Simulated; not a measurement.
# KGa2I2: one candidate of a structure search

Aim: relax a trial structure of KGa2I2 and see where it ends.

Program: an electronic-structure code. Level of theory: DFT PBE, scalar-relativistic, plane waves, PAW. These are calculated values, not measurements.

### 1 Starting point

It takes space group P-4m2 (No. 115, tetragonal). The conventional cell has a = 4.210 Å, b = 4.210 Å, c = 7.591 Å, α = 90.00°, β = 90.00°, γ = 90.00°. Around K (site symmetry -4m2) lie 4 I at 3.11 Å. Ga (site symmetry -4m2) has 4 I at 2.58 Å in its first shell of neighbours. I (site symmetry 2mm) has 4 Ga at 2.58 Å and 2 K at 3.11 Å in its first shell of neighbours.

Structure file:

```cif
data_structure
_symmetry_space_group_name_H-M 'P-4m2'
_symmetry_Int_Tables_number 115
_cell_length_a 4.2096
_cell_length_b 4.2096
_cell_length_c 7.5912
_cell_angle_alpha 90.000
_cell_angle_beta 90.000
_cell_angle_gamma 90.000
_cell_volume 134.52
loop_
_atom_site_label
_atom_site_type_symbol
_atom_site_symmetry_multiplicity
_atom_site_Wyckoff_symbol
_atom_site_fract_x
_atom_site_fract_y
_atom_site_fract_z
_atom_site_occupancy
K1 K 1 c 0.50000 0.50000 0.50000 1
Ga1 Ga 1 a 0.00000 0.00000 0.00000 1
Ga2 Ga 1 b 0.50000 0.50000 0.00000 1
I1 I 2 g 0.50000 0.00000 0.19768 1
```

Recipe of the guess: K between sheets of the FeS type, stage 1 (P-4m2, No. 115). Lengths come from tabulated atomic sizes and are only a guess.

### 2 A first look at the guess

input.yaml reads:

```yaml
crystal:
  lattice:
    - [4.20962197, 0.0, 0.0]
    - [0.0, 4.20962197, 0.0]
    - [0.0, 0.0, 7.59119186]
  atoms:
    - { symbol: K, position: [0.5, 0.5, 0.5] }
    - { symbol: Ga, position: [0.0, 0.0, 0.0] }
    - { symbol: Ga, position: [0.5, 0.5, 0.0] }
    - { symbol: I, position: [0.5, 0.0, 0.19768335] }
    - { symbol: I, position: [0.0, 0.5, 0.80231665] }
basis:
  ecutwfc: 420
kpoints:
  mp_grid: { grid: [4, 4, 2] }
hamiltonian:
  xc: pbe
scf:
  occupations: { method: gaussian, width: 0.1 }
  lower_state_search: "off"
output:
  forces: true
  stress: true
  eigenvalues: true
```

Started as:

```bash
$ dft run input.yaml --threads 1 --pin off --max-ram 2560MiB --backend cpu --events-out ev --progress --plain --runs-dir out
```

The log of the run, shortened:

```text
Warning: RAYON_NUM_THREADS=1 ignored (pool sized by the plan → 1); use --threads N
[...]
Pseudopotentials: kind: paw
Pseudopotential: K, paw, valence charge 9, recommended cutoff 420 eV (normal), K.paw
Pseudopotential: Ga, paw, valence charge 13, recommended cutoff 420 eV (normal), Ga.paw
Pseudopotential: I, paw, valence charge 17, recommended cutoff 420 eV (normal), I.paw
Functional definition: PBE
[...]
Crystal: 5 atoms, lattice volume = 134.523 Å³
Basis set: ecut = 420 eV, 2605 PW (Γ), exchange–correlation on 60×60×108 points (8 copies of the dense FFT grid, shifted against one another)
Bands: 42, of which v1, the nominal top of the filled ones, is band 35 counted from 1 (34 counted from 0)
Symmetry: 8 space group operations
[...]
SCF converged after 10 iterations
Free energy (F): -24124.303169 eV
[...]
E sigma→0 (E₀):  -24124.291862 eV
Entropy (-TS):   -0.022614 eV (-4.523 meV/atom)
Fermi energy:    10.131312 eV
[...]
--- Forces (eV/Å), atoms counted from 1 ---
  atom   1  K      0.00000000     0.00000000     0.00000000
  atom   2  Ga    -0.00000000     0.00000000     0.00000000
  atom   3  Ga     0.00000000     0.00000000     0.00000000
  atom   4  I     -0.00000000     0.00000000     5.41211724
  atom   5  I     -0.00000000     0.00000000    -5.41211724
[...]
--- Stress (GPa, compression-positive) ---
       26.515001       0.000000       0.000000
        0.000000      26.515001       0.000000
        0.000000       0.000000      29.240069
  P = ⅓ Tr σ = 27.4234 GPa (274.234 kbar)
--- Band table (eV; the first three rows and the last of 12) ---
[...]
```

Wall time 13 s (1 thread of Intel Xeon at 2.50GHz (Skylake/Cascade Lake), shared host); peak memory 0.39 GiB.

The probe gives pressure 27.4 GPa, largest force 5.41 eV/Å, gap on this mesh none (metal). A guess like this is first relaxed loosely on the coarse mesh.

(Part 1 of 3 ends here.)
